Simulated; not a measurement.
# Tl2In: which structure is lowest, part 3 of 3

2 trial structures of Tl2In are relaxed, then compared.

DFT PBE, scalar-relativistic, plane waves, PAW. Earlier steps stand in the parts before.

**5. Variant: dispersion d3bjatm, dr2_threshold 1.0e-06**

input.yaml

```yaml
crystal:
  lattice:
    - [-1.9302426248, 1.9302426248, 6.0857497678]
    - [1.9302426248, -1.9302426248, 6.0857497678]
    - [1.9302426248, 1.9302426248, -6.0857497678]
  atoms:
    - { symbol: Tl, position: [0.6621481528, 0.6621481528, 0.0] }
    - { symbol: Tl, position: [0.3378518472, 0.3378518472, 0.0] }
    - { symbol: In, position: [0.0, 0.0, 0.0] }
basis:
  ecutwfc: 420
kpoints:
  mp_grid: { grid: [16, 16, 16] }
hamiltonian:
  xc: pbe
  dispersion: d3bjatm
scf:
  occupations: { method: gaussian, width: 0.1 }
  convergence: { dr2_threshold: 1.0e-06 }
output:
  forces: true
  eigenvalues: true
  stress: true
```

On the command line:

```sh
$ dft run input.yaml --threads 1 --pin off --max-ram 2560MiB --backend cpu --events-out ev --progress --plain --runs-dir out
```

Log (excerpt; [...] marks lines left out):

```text
Warning: scf.convergence.dr2_threshold = 1e-6 eV is looser than this run's default, which is 1e-7 eV or tighter. The error in the forces grows as the threshold's square root, so leave the key out unless less accurate forces are enough
Warning: output.stress: scf.convergence.dr2_threshold = 1e-6 eV is looser than the 3e-10 eV advised for a printed stress (1e-10 eV for each atom of the cell: 3). What an SCF threshold leaves in a stress goes as its square root, and in the free energy as the threshold itself, and one [...]
Warning: RAYON_NUM_THREADS=1 ignored (pool sized by the plan → 1); use --threads N
[...]
Pseudopotentials: kind: paw
[...]
SCF converged after 6 iterations
Free energy (F): -28487.002347 eV
[...]
E sigma→0 (E₀):  -28486.998802 eV
Entropy (-TS):   -0.007092 eV (-2.364 meV/atom)
Fermi energy:    9.236587 eV
[...]
--- Forces (eV/Å), atoms counted from 1 ---
  atom   1  Tl    -0.00000000    -0.00000000    -0.00003998
  atom   2  Tl     0.00000000     0.00000000     0.00003998
  atom   3  In     0.00000000     0.00000000     0.00000000
[...]
--- Stress (GPa, compression-positive) ---
       -1.554980      -0.000000       0.000000
       -0.000000      -1.554980       0.000000
        0.000000       0.000000      -1.539484
  P = ⅓ Tr σ = -1.5498 GPa (-15.498 kbar)
--- Band table (eV; the first three rows and the last of 349) ---
[... band rows left out ...]
[...]
```

Wall time 48 s (1 thread of Arm Neoverse V1, shared host); peak memory 0.75 GiB.

```
    run     ending                                     energy change  pressure (GPa)  gap (eV)  force (eV/Å)  cycles     time
 step 4  converged                                                 0             0.0      0.00          0.00       -  6.7 min
variant  converged  -297.9 meV/atom (offset of the dispersion model)            -1.5      0.00          0.00       6     48 s
```

Changing the dispersion term and convergence setting moves the energy by -297.9 meV/atom, and the pressure goes from 0.0 to -1.5 GPa. The dispersion term adds attraction between atoms and pulls the pressure down.

**6. Candidate B: fluorite type (Fm-3m, No. 225)**

Symmetry: Fm-3m, No. 225, cubic system. Conventional cell: a = 6.859 Å, b = 6.859 Å, c = 6.859 Å, α = 90.00°, β = 90.00°, γ = 90.00°. Tl (site symmetry -43m) has 4 In at 2.97 Å as nearest neighbours. In (site symmetry m-3m) has 8 Tl at 2.97 Å as nearest neighbours.

```cif
data_structure
_symmetry_space_group_name_H-M 'Fm-3m'
_symmetry_Int_Tables_number 225
_cell_length_a 6.8587
_cell_length_b 6.8587
_cell_length_c 6.8587
_cell_angle_alpha 90.000
_cell_angle_beta 90.000
_cell_angle_gamma 90.000
_cell_volume 322.65
loop_
_atom_site_label
_atom_site_type_symbol
_atom_site_symmetry_multiplicity
_atom_site_Wyckoff_symbol
_atom_site_fract_x
_atom_site_fract_y
_atom_site_fract_z
_atom_site_occupancy
Tl1 Tl 8 c 0.25000 0.75000 0.75000 1
In1 In 4 a 0.00000 0.00000 0.00000 1
```

**7. A first look at the start (candidate B)**

input.yaml

```yaml
crystal:
  lattice:
    - [0.0, 3.4293568938, 3.4293568938]
    - [3.4293568938, 0.0, 3.4293568938]
    - [3.4293568938, 3.4293568938, 0.0]
  atoms:
    - { symbol: Tl, position: [0.25, 0.25, 0.25] }
    - { symbol: Tl, position: [0.75, 0.75, 0.75] }
    - { symbol: In, position: [0.0, 0.0, 0.0] }
basis:
  ecutwfc: 420
kpoints:
  mp_grid: { grid: [4, 4, 4] }
hamiltonian:
  xc: pbe
scf:
  occupations: { method: gaussian, width: 0.1 }
  lower_state_search: "off"
output:
  forces: true
  stress: true
  eigenvalues: true
```

On the command line:

```sh
$ dft run input.yaml --threads 1 --pin off --max-ram 2560MiB --backend cpu --events-out ev --progress --plain --runs-dir out
```

Log (excerpt; [...] marks lines left out):

```text
[...]
SCF converged after 6 iterations
Free energy (F): -28485.440517 eV
[...]
E sigma→0 (E₀):  -28485.433166 eV
Entropy (-TS):   -0.014703 eV (-4.901 meV/atom)
Fermi energy:    10.619050 eV
[...]
--- Forces (eV/Å), atoms counted from 1 ---
  atom   1  Tl    -0.00000000     0.00000000     0.00000000
  atom   2  Tl    -0.00000000    -0.00000000     0.00000000
  atom   3  In    -0.00000000     0.00000000    -0.00000000
[...]
--- Stress (GPa, compression-positive) ---
       10.617594       0.000000      -0.000000
       -0.000000      10.617594       0.000000
       -0.000000      -0.000000      10.617594
  P = ⅓ Tr σ = 10.6176 GPa (106.176 kbar)
--- Band table (eV; the first three rows and the last of 8) ---
[... band rows left out ...]
[...]
```

Wall time 2.1 s (1 thread of Arm Neoverse V1, shared host); peak memory 0.32 GiB.

The probe gives pressure 10.6 GPa, largest force 0.00 eV/Å, gap on this mesh none (metal). With stress or forces this large, a rough relaxation on a coarse mesh goes ahead of the careful one.

**8. Rough relaxation on the coarse mesh (candidate B)**

Changes to input.yaml since step 7:

```diff
@@ -22 +22,6 @@
   eigenvalues: true
+relax:
+  adjacent_minimum: "off"
+  f_tol: 0.04
+  max_steps: 70
+  cell: { stress_tol: 0.4 }
```

On the command line:

```sh
$ dft run input.yaml --threads 1 --pin off --max-ram 2560MiB --backend cpu --events-out ev --progress --plain --runs-dir out
```

Log:

```text
Warning: RAYON_NUM_THREADS=1 ignored (pool sized by the plan → 1); use --threads N
[... 9 set-up lines as earlier in the session ...]
Crystal: 3 atoms, lattice volume = 80.662 Å³
Basis set: ecut = 420 eV, 1591 PW (Γ), exchange–correlation on 72×72×72 points (8 copies of the dense FFT grid, shifted against one another)
Bands: 24, of which v1, the nominal top of the filled ones, is band 20 counted from 1 (19 counted from 0)
Symmetry: 48 space group operations
Space group: Fm-3m (ITA 225), of the structure as read, at distance tolerance 4.3e-5 Å
k-points: 8 of 64
[... 8 set-up lines as earlier in the session ...]
SCF iter   1: F=—  HF=-28485.443927 eV  |F-HF|=—  |Δ(HF+E_count)|=         —  Δρ=1.63e-3  dr2=4.84e-3  ethr=1.77e-3  ⟨swp⟩=6.0  Hψ=912  notcnv=0
preconditioner: auto → LDOS  [metal: Δε(μ)=0.075 eV  Ē_g=14.143 eV  σ=0.100 eV  W_gap=0.38  n_scr=14 (ndim 8)  ℏωp=25.8 eV  f_vac=0.040  D(μ)=2.85/eV (n_scr^D=14)  β→1.0]
SCF iter   2: F=—  HF=-28485.440845 eV  |F-HF|=—  |Δ(HF+E_count)|=   3.08e-3  Δρ=9.58e-4  dr2=1.42e-3  ethr=1.24e-5  ⟨swp⟩=2.6  Hψ=413  notcnv=0
SCF iter   3: F=—  HF=-28485.440797 eV  |F-HF|=—  |Δ(HF+E_count)|=   4.86e-5  Δρ=1.06e-3  dr2=6.77e-4  ethr=3.65e-6  ⟨swp⟩=2.0  Hψ=341  notcnv=0
SCF iter   4: F=—  HF=-28485.440525 eV  |F-HF|=—  |Δ(HF+E_count)|=   2.71e-4  Δρ=1.60e-4  dr2=2.64e-5  ethr=1.74e-6  ⟨swp⟩=2.4  Hψ=334  notcnv=0
SCF iter   5: F=—  HF=-28485.440517 eV  |F-HF|=—  |Δ(HF+E_count)|=   7.94e-6  Δρ=3.26e-5  dr2=7.23e-7  ethr=6.77e-8  ⟨swp⟩=2.1  Hψ=232  notcnv=0
SCF iter   6: F=-28485.440517 eV  HF=-28485.440517 eV  |F-HF|=8.13e-9  |Δ(HF+E_count)|=   1.02e-7  Δρ=6.66e-6  dr2=2.32e-8  ethr=2.56e-10  ⟨swp⟩=7.2  Hψ=978  notcnv=0
SCF 1 converged in 6 iterations: F = -28485.440517 eV  dr2 = 2.32e-8
relax step   1: F+E_penalty+E_count = -28485.44051731 eV  Δ(F+E_penalty+E_count) = +0.000e0 eV  max|allowed force component| = 1.234e-17 eV/Å  Δτ_max = 0.0000 Å  P = +10.618 GPa  Ω = 80.662 Å³  (6 SCF iters, dr2 threshold 1.00e-7 eV, accepted)
Crystal: 3 atoms, lattice volume = 93.043 Å³
Basis set: ecut = 420 eV, 1837 PW (Γ), exchange–correlation on 72×72×72 points (8 copies of the dense FFT grid, shifted against one another)
[... 2 set-up lines as earlier in the session ...]
iter 1 solved again at ethr=3.72e-5 eV; its pass at ethr=3.10e-3 eV (dr2=1.45e-2 eV) is discarded
SCF iter   1: F=—  HF=-28485.915161 eV  |F-HF|=—  |Δ(HF+E_count)|=         —  Δρ=3.67e-3  dr2=1.50e-2  ethr=3.72e-5  ⟨swp⟩=1.2  Hψ=1184  notcnv=0
preconditioner: auto → LDOS  [insulator: Δε(μ)=0.212 eV  Ē_g=13.654 eV  σ=0.100 eV  W_gap=0.80  n_scr=14 (ndim 8)  ℏωp=24.0 eV  f_vac=0.057  D(μ)=1.18/eV (n_scr^D=8)  ε∞_Penn≈4.1  β→1.0]
SCF iter   2: F=—  HF=-28485.914783 eV  |F-HF|=—  |Δ(HF+E_count)|=   3.78e-4  Δρ=2.50e-3  dr2=4.75e-3  ethr=3.72e-5  ⟨swp⟩=2.0  Hψ=356  notcnv=0
preconditioner: auto → none  [insulator: Δε(μ)=0.224 eV  Ē_g=13.545 eV  σ=0.100 eV  W_gap=0.83  n_scr=14 (ndim 8)  ℏωp=24.0 eV  f_vac=0.052  D(μ)=1.15/eV (n_scr^D=0)  ε∞_Penn≈4.1  β→0.5]
SCF iter   3: F=—  HF=-28485.913220 eV  |F-HF|=—  |Δ(HF+E_count)|=   1.56e-3  Δρ=5.44e-4  dr2=2.43e-4  ethr=1.22e-5  ⟨swp⟩=2.0  Hψ=343  notcnv=0
SCF iter   4: F=—  HF=-28485.913365 eV  |F-HF|=—  |Δ(HF+E_count)|=   1.45e-4  Δρ=1.24e-4  dr2=1.78e-5  ethr=6.24e-7  ⟨swp⟩=2.0  Hψ=345  notcnv=0
SCF iter   5: F=—  HF=-28485.913367 eV  |F-HF|=—  |Δ(HF+E_count)|=   2.01e-6  Δρ=3.69e-5  dr2=7.72e-7  ethr=4.56e-8  ⟨swp⟩=2.0  Hψ=347  notcnv=0
SCF iter   6: F=-28485.913368 eV  HF=-28485.913368 eV  |F-HF|=4.48e-8  |Δ(HF+E_count)|=   1.15e-6  Δρ=6.48e-6  dr2=2.18e-8  ethr=7.69e-10  ⟨swp⟩=6.1  Hψ=800  notcnv=0
SCF 2 converged in 6 iterations: F = -28485.913368 eV  dr2 = 2.18e-8
relax step   2: F+E_penalty+E_count = -28485.91336845 eV  Δ(F+E_penalty+E_count) = -4.729e-1 eV  max|allowed force component| = 9.560e-17 eV/Å  Δτ_max = 0.0000 Å  P = +2.772 GPa  Ω = 93.043 Å³  energy of the carried Pulay correction = -3.417e-3 eV  (6 SCF iters, dr2 threshold 3.00e-7 eV, accepted)
Crystal: 3 atoms, lattice volume = 98.369 Å³
Basis set: ecut = 420 eV, 1917 PW (Γ), exchange–correlation on 72×72×72 points (8 copies of the dense FFT grid, shifted against one another)
iter 1 solved again at ethr=5.03e-6 eV; its pass at ethr=3.10e-3 eV (dr2=1.96e-3 eV) is discarded
SCF iter   1: F=—  HF=-28485.976647 eV  |F-HF|=—  |Δ(HF+E_count)|=         —  Δρ=1.43e-3  dr2=2.27e-3  ethr=5.03e-6  ⟨swp⟩=2.0  Hψ=1189  notcnv=0
preconditioner: auto → none  [insulator: Δε(μ)=0.241 eV  Ē_g=13.426 eV  σ=0.100 eV  W_gap=0.91  n_scr=14 (ndim 8)  ℏωp=23.4 eV  f_vac=0.057  D(μ)=0.91/eV (n_scr^D=0)  ε∞_Penn≈4.0]
SCF iter   2: F=—  HF=-28485.976178 eV  |F-HF|=—  |Δ(HF+E_count)|=   4.69e-4  Δρ=7.81e-4  dr2=3.21e-4  ethr=5.03e-6  ⟨swp⟩=2.0  Hψ=344  notcnv=0
SCF iter   3: F=—  HF=-28485.976241 eV  |F-HF|=—  |Δ(HF+E_count)|=   6.28e-5  Δρ=2.21e-4  dr2=3.69e-5  ethr=8.24e-7  ⟨swp⟩=1.4  Hψ=195  notcnv=0
SCF iter   4: F=—  HF=-28485.976246 eV  |F-HF|=—  |Δ(HF+E_count)|=   4.80e-6  Δρ=3.31e-5  dr2=1.31e-6  ethr=9.46e-8  ⟨swp⟩=2.0  Hψ=345  notcnv=0
SCF iter   5: F=-28485.976246 eV  HF=-28485.976245 eV  |F-HF|=4.25e-8  |Δ(HF+E_count)|=   1.54e-7  Δρ=1.02e-5  dr2=1.03e-7  ethr=7.69e-10  ⟨swp⟩=6.4  Hψ=862  notcnv=0
SCF 3 converged in 5 iterations: F = -28485.976246 eV  dr2 = 1.03e-7
relax step   3: F+E_penalty+E_count = -28485.97624551 eV  Δ(F+E_penalty+E_count) = -6.288e-2 eV  max|allowed force component| = 8.018e-17 eV/Å  Δτ_max = 0.0000 Å  P = +1.074 GPa  Ω = 98.369 Å³  energy of the carried Pulay correction = -4.663e-3 eV  (5 SCF iters, dr2 threshold 3.00e-7 eV, accepted)
Crystal: 3 atoms, lattice volume = 102.060 Å³
Basis set: ecut = 420 eV, 1989 PW (Γ), exchange–correlation on 72×72×72 points (8 copies of the dense FFT grid, shifted against one another)
iter 1 solved again at ethr=1.27e-6 eV; its pass at ethr=3.10e-3 eV (dr2=4.96e-4 eV) is discarded
SCF iter   1: F=—  HF=-28485.987739 eV  |F-HF|=—  |Δ(HF+E_count)|=         —  Δρ=7.02e-4  dr2=5.99e-4  ethr=1.27e-6  ⟨swp⟩=2.0  Hψ=1172  notcnv=0
preconditioner: auto → none  [insulator: Δε(μ)=0.229 eV  Ē_g=13.299 eV  σ=0.100 eV  W_gap=0.89  n_scr=14 (ndim 8)  ℏωp=23.0 eV  f_vac=0.058  D(μ)=0.96/eV (n_scr^D=0)  ε∞_Penn≈4.0]
SCF iter   2: F=—  HF=-28485.987614 eV  |F-HF|=—  |Δ(HF+E_count)|=   1.25e-4  Δρ=3.42e-4  dr2=7.05e-5  ethr=1.27e-6  ⟨swp⟩=2.0  Hψ=342  notcnv=0
SCF iter   3: F=—  HF=-28485.987629 eV  |F-HF|=—  |Δ(HF+E_count)|=   1.59e-5  Δρ=1.12e-4  dr2=1.00e-5  ethr=1.81e-7  ⟨swp⟩=1.4  Hψ=195  notcnv=0
SCF iter   4: F=-28485.987634 eV  HF=-28485.987634 eV  |F-HF|=5.63e-8  |Δ(HF+E_count)|=   4.29e-6  Δρ=8.50e-6  dr2=6.72e-8  ethr=7.69e-10  ⟨swp⟩=4.1  Hψ=890  notcnv=0
SCF 4 converged in 4 iterations: F = -28485.987634 eV  dr2 = 6.72e-8
relax step   4: F+E_penalty+E_count = -28485.98763375 eV  Δ(F+E_penalty+E_count) = -1.139e-2 eV  max|allowed force component| = 5.860e-17 eV/Å  Δτ_max = 0.0000 Å  P = +0.018 GPa  Ω = 102.060 Å³  energy of the carried Pulay correction = -5.463e-3 eV  (4 SCF iters, dr2 threshold 3.00e-7 eV, accepted)
[... 1 set-up line as earlier in the session ...]
iter 1 solved again at ethr=1.87e-7 eV; its pass at ethr=3.10e-3 eV (dr2=7.28e-5 eV) is discarded
SCF iter   1: F=—  HF=-28485.991314 eV  |F-HF|=—  |Δ(HF+E_count)|=         —  Δρ=1.76e-4  dr2=4.62e-6  ethr=1.87e-7  ⟨swp⟩=3.1  Hψ=1402  notcnv=0
preconditioner: auto → none  [insulator: Δε(μ)=0.229 eV  Ē_g=13.284 eV  σ=0.100 eV  W_gap=0.89  n_scr=14 (ndim 8)  ℏωp=23.0 eV  f_vac=0.058  D(μ)=0.95/eV (n_scr^D=0)  ε∞_Penn≈4.0]
SCF iter   2: F=—  HF=-28485.991375 eV  |F-HF|=—  |Δ(HF+E_count)|=   6.18e-5  Δρ=8.33e-5  dr2=8.19e-7  ethr=1.18e-8  ⟨swp⟩=2.0  Hψ=345  notcnv=0
SCF iter   3: F=—  HF=-28485.991413 eV  |F-HF|=—  |Δ(HF+E_count)|=   3.72e-5  Δρ=2.36e-5  dr2=6.16e-8  ethr=2.10e-9  ⟨swp⟩=3.0  Hψ=350  notcnv=0
SCF iter   4: F=-28485.991415 eV  HF=-28485.991415 eV  |F-HF|=7.75e-9  |Δ(HF+E_count)|=   2.07e-6  Δρ=2.06e-6  dr2=1.24e-9  ethr=4.92e-12  ⟨swp⟩=3.4  Hψ=805  notcnv=0
SCF 5 converged in 4 iterations: F = -28485.991415 eV  dr2 = 1.24e-9
relax step   5: F+E_penalty+E_count = -28485.99141470 eV  Δ(F+E_penalty+E_count) = -3.781e-3 eV  max|allowed force component| = 4.318e-17 eV/Å  Δτ_max = 0.0000 Å  P = +0.031 GPa  Ω = 102.060 Å³  stress off target by 3.12e-2 GPa  SCF on the basis re-selected at this cell (its energy is not comparable with the rows above)  (4 SCF iters)
basis re-selected at this cell: Δ(F+E_penalty+E_count) = -3.781e-3 eV, ΔP = +0.013 GPa vs the last step (what re-selecting the basis moved, of the pressure what is left beyond the Pulay correction that the steps carried, after the strain that the cell walked since its last selection, with what the two solves' SCF thresholds leave and, on support functions, any second-order correction that the steps lacked; it is no measure of the basis error at this ecutwfc). This SCF's stress stands 3.12e-2 GPa from its target on what of the cell is left free (relax.cell.stress_tol is 4.00e-1 GPa) and its largest allowed force component is 4.32e-17 eV/Å (relax.f_tol is 4.00e-2 eV/Å): within both
SCF converged after 4 iterations
Free energy (F): -28485.991415 eV
Harris-Foulkes:  -28485.991415 eV  (|F-HF|=7.75e-9)
Internal energy: -28485.986662 eV  (E = F + TS)
E sigma→0 (E₀):  -28485.989039 eV
Entropy (-TS):   -0.004752 eV (-1.584 meV/atom)
Fermi energy:    7.559334 eV
--- Per-component energies (eV) ---
  E_band       = -108.254802
  E_kinetic    = 906.991524
  E_local      = -3405.065880  (includes V_loc(G=0)·N_el)
  E_nonlocal   = 1000.011862
  E_hartree    = 1308.389223
  E_xc         = -676.420535
  E_vxc        = -382.828202  (∫ρ·V_xc dr)
  E_paw        = -24480.210808  (= ΣΔE_a)
  E_vpaw       = -844.142466  (= ΣTr[D̂ρ^β])
  E_aug_tail   = 0.000094  (compensation charges beyond the density's cutoff)
  E_ewald      = -3139.682144
  E_smearing   = -0.004752  (= −TS)
  E_closure    = -0.000000  (closes the sum)
  Σ components = -28485.991415   (vs F -28485.991415, Δ=0.00e0)
--- Forces (eV/Å), atoms counted from 1 ---
  atom   1  Tl     0.00000000     0.00000000     0.00000000
  atom   2  Tl    -0.00000000    -0.00000000    -0.00000000
  atom   3  In     0.00000000     0.00000000     0.00000000
  max |Σ_I F_I| component: 1.85e-17 eV/Å
--- Stress (GPa, compression-positive) ---
        0.031236       0.000000      -0.000000
        0.000000       0.031236       0.000000
       -0.000000       0.000000       0.031236
  P = ⅓ Tr σ = 0.0312 GPa (0.312 kbar)
--- Band table (eV; the first three rows and the last of 8) ---
  k-point 0: bands = ["-6.8426", "-6.8426", "-6.8426", "-6.8043", "-6.8043", "-3.8533", "-3.8533", "-3.8022", "-3.8022", "-3.8022", "-3.5516", "-3.5516", "-3.5516", "-3.4303", "-3.4303", "-1.3283", "4.1685", "7.0815", "8.6614", "8.6614", "8.6614", "9.1601", "9.1601", "9.1601"]
  k-point 1: bands = ["-6.8458", "-6.8432", "-6.8432", "-6.8012", "-6.8012", "-3.8030", "-3.8030", "-3.7741", "-3.7566", "-3.7566", "-3.5986", "-3.5789", "-3.5789", "-3.4976", "-3.4976", "-0.7945", "3.0745", "5.6046", "7.9506", "7.9506", "8.6530", "9.6946", "9.6946", "11.5033"]
  k-point 2: bands = ["-6.8491", "-6.8439", "-6.8439", "-6.7982", "-6.7982", "-3.7285", "-3.6972", "-3.6972", "-3.6643", "-3.6558", "-3.6558", "-3.6528", "-3.6528", "-3.6292", "-3.6292", "0.5144", "1.1201", "5.0723", "7.6663", "7.6663", "8.8537", "9.4949", "9.4949", "13.2865"]
  k-point 7: bands = ["-6.8489", "-6.8489", "-6.8424", "-6.7992", "-6.7936", "-3.8054", "-3.7751", "-3.7751", "-3.7292", "-3.6464", "-3.6464", "-3.6035", "-3.5766", "-3.5538", "-3.5538", "1.6216", "1.6216", "2.4385", "5.4359", "8.7185", "8.7185", "10.4185", "11.7435", "13.9330"]
--- Relaxed structure (4 steps of the walk, 4 accepted, 1 SCFs on fresh bases) ---
  F+E_penalty+E_count = -28485.99141470 eV   max|allowed force component| = 4.318e-17 eV/Å   (the final SCF, on the basis selected at the relaxed cell)
  cell:  # Å, volume = 102.0602 Å³
    - [6.114446439474708e-34, 3.7091595134969957, 3.7091595134969957]
    - [3.7091595134969957, 2.0636256733227137e-33, 3.7091595134969957]
    - [3.7091595134969957, 3.7091595134969957, -4.84060343125081e-34]
  atoms:
    - { symbol: Tl, position: [0.25, 0.25, 0.25] }
    - { symbol: Tl, position: [0.7500000000000001, 0.7500000000000001, 0.7500000000000001] }
    - { symbol: In, position: [-7.787825087253791e-35, 1.6757839585248766e-34, 1.3186896313628482e-35] }
```

Wall time 7.3 s (1 thread of Arm Neoverse V1, shared host); peak memory 0.34 GiB.

Step by step:

```
step  energy from step 1 (eV/cell)  largest force component (eV/Å)  pressure (GPa)  volume (Å³)
   1                        0.0000                          0.0000           10.62        80.66
   2                       -0.4729                          0.0000            2.77        93.04
   3                       -0.5357                          0.0000            1.07        98.37
   4                       -0.5471                          0.0000            0.02       102.06
   5                       -0.5509                          0.0000            0.03       102.06
```

Step 1 is the start. Step 5 repeats the geometry before it on a plane-wave basis chosen anew for that cell, so its energy need not be comparable with the rows above.

Lengths and angles in the start's conventional setting:

|  | before | after | change |
| --- | --- | --- | --- |
| a (Å) | 6.859 | 7.418 | +8.2 % |
| b (Å) | 6.859 | 7.418 | +8.2 % |
| c (Å) | 6.859 | 7.418 | +8.2 % |
| volume (Å³/atom) | 26.89 | 34.02 | +26.5 % |
| shortest distance (Å) | 2.970 | 3.212 | +8.2 % |
| space group (0.01 Å) | Fm-3m | Fm-3m | same |

Forces and stress were held to the start's 48 operations: a distortion of lower symmetry was not tested.

**9. Full relaxation (candidate B)**

input.yaml

```yaml
crystal:
  lattice:
    - [0.0, 3.7091595135, 3.7091595135]
    - [3.7091595135, 0.0, 3.7091595135]
    - [3.7091595135, 3.7091595135, 0.0]
  atoms:
    - { symbol: Tl, position: [0.25, 0.25, 0.25] }
    - { symbol: Tl, position: [0.75, 0.75, 0.75] }
    - { symbol: In, position: [0.0, 0.0, 0.0] }
basis:
  ecutwfc: 420
kpoints:
  mp_grid: { grid: [12, 12, 12] }
hamiltonian:
  xc: pbe
scf:
  occupations: { method: gaussian, width: 0.1 }
output:
  forces: true
  stress: true
  eigenvalues: true
relax:
  adjacent_minimum: "off"
  f_tol: 0.01
  max_steps: 80
  cell: { stress_tol: 0.05 }
```

On the command line:

```sh
$ dft run input.yaml --threads 1 --pin off --max-ram 2560MiB --backend cpu --events-out ev --progress --plain --runs-dir out
```

Log (excerpt; [...] marks lines left out):

```text
Warning: RAYON_NUM_THREADS=1 ignored (pool sized by the plan → 1); use --threads N
[...]
[... 4 set-up lines as earlier in the session ...]
[...]
Crystal: 3 atoms, lattice volume = 102.060 Å³
[...]
  cell:  # Å, volume = 101.6442 Å³
    - [-3.0253771445317565e-35, 3.7041132079694514, 3.7041132079694514]
    - [3.7041132079694514, 5.891523913035527e-35, 3.7041132079694514]
    - [3.7041132079694514, 3.7041132079694514, -3.821529024671693e-35]
  atoms:
    - { symbol: Tl, position: [0.24999999999999997, 0.24999999999999997, 0.24999999999999997] }
    - { symbol: Tl, position: [0.7499999999999999, 0.7499999999999999, 0.7499999999999999] }
    - { symbol: In, position: [-1.3161195712165844e-35, 2.866616600321053e-35, 1.1718872894394245e-35] }
```

Wall time 32 s (1 thread of Arm Neoverse V1, shared host); peak memory 0.46 GiB.

Relaxation path:

```csv
step,E - E(step 1) (eV/cell),largest force component (eV/Å),pressure (GPa),volume (Å³)
1,0.0000,0.0000,-0.14,102.06
2,-0.0003,0.0000,-0.05,101.64
3,-0.0002,0.0000,-0.05,101.64
```

Step 1 is the start. Step 3 repeats the geometry before it on a plane-wave basis chosen anew for that cell, so its energy need not be comparable with the rows above.

Lengths and angles in the start's conventional setting:

|  | before | after | change |
| --- | --- | --- | --- |
| a (Å) | 7.418 | 7.408 | -0.1 % |
| b (Å) | 7.418 | 7.408 | -0.1 % |
| c (Å) | 7.418 | 7.408 | -0.1 % |
| volume (Å³/atom) | 34.02 | 33.88 | -0.4 % |
| shortest distance (Å) | 3.212 | 3.208 | -0.1 % |
| space group (0.01 Å) | Fm-3m | Fm-3m | same |

The run keeps the 48 symmetry operations of the start, so it could not have lowered the symmetry.

**10. What came out**

The summary covers parts 1 to 3.

Formation energies count from the elements, computed with the same settings in runs not shown here.

| candidate | start | space group at the end | atoms | volume (Å³/atom) | energy above the lowest (meV/atom) | gap on the mesh (eV) | formation energy (eV/atom) |
| --- | --- | --- | --- | --- | --- | --- | --- |
| A | MoSi2 (C11b) type (I4/mmm, No. 139) | I4/mmm | 3 | 30.23 | 0.0 | 0.00 | +0.014 |
| B | fluorite type (Fm-3m, No. 225) | Fm-3m | 3 | 33.88 | 74.6 | 0.00 | +0.089 |

The lowest is A, in I4/mmm; B follows 75 meV/atom higher. Other structures, not tried here, may lie lower. The lowest formation energy here, +0.01 eV/atom, is positive, so the elements lie lower than the structures tried; another structure of the compound can lie lower. Spin-orbit coupling is left out for Tl.
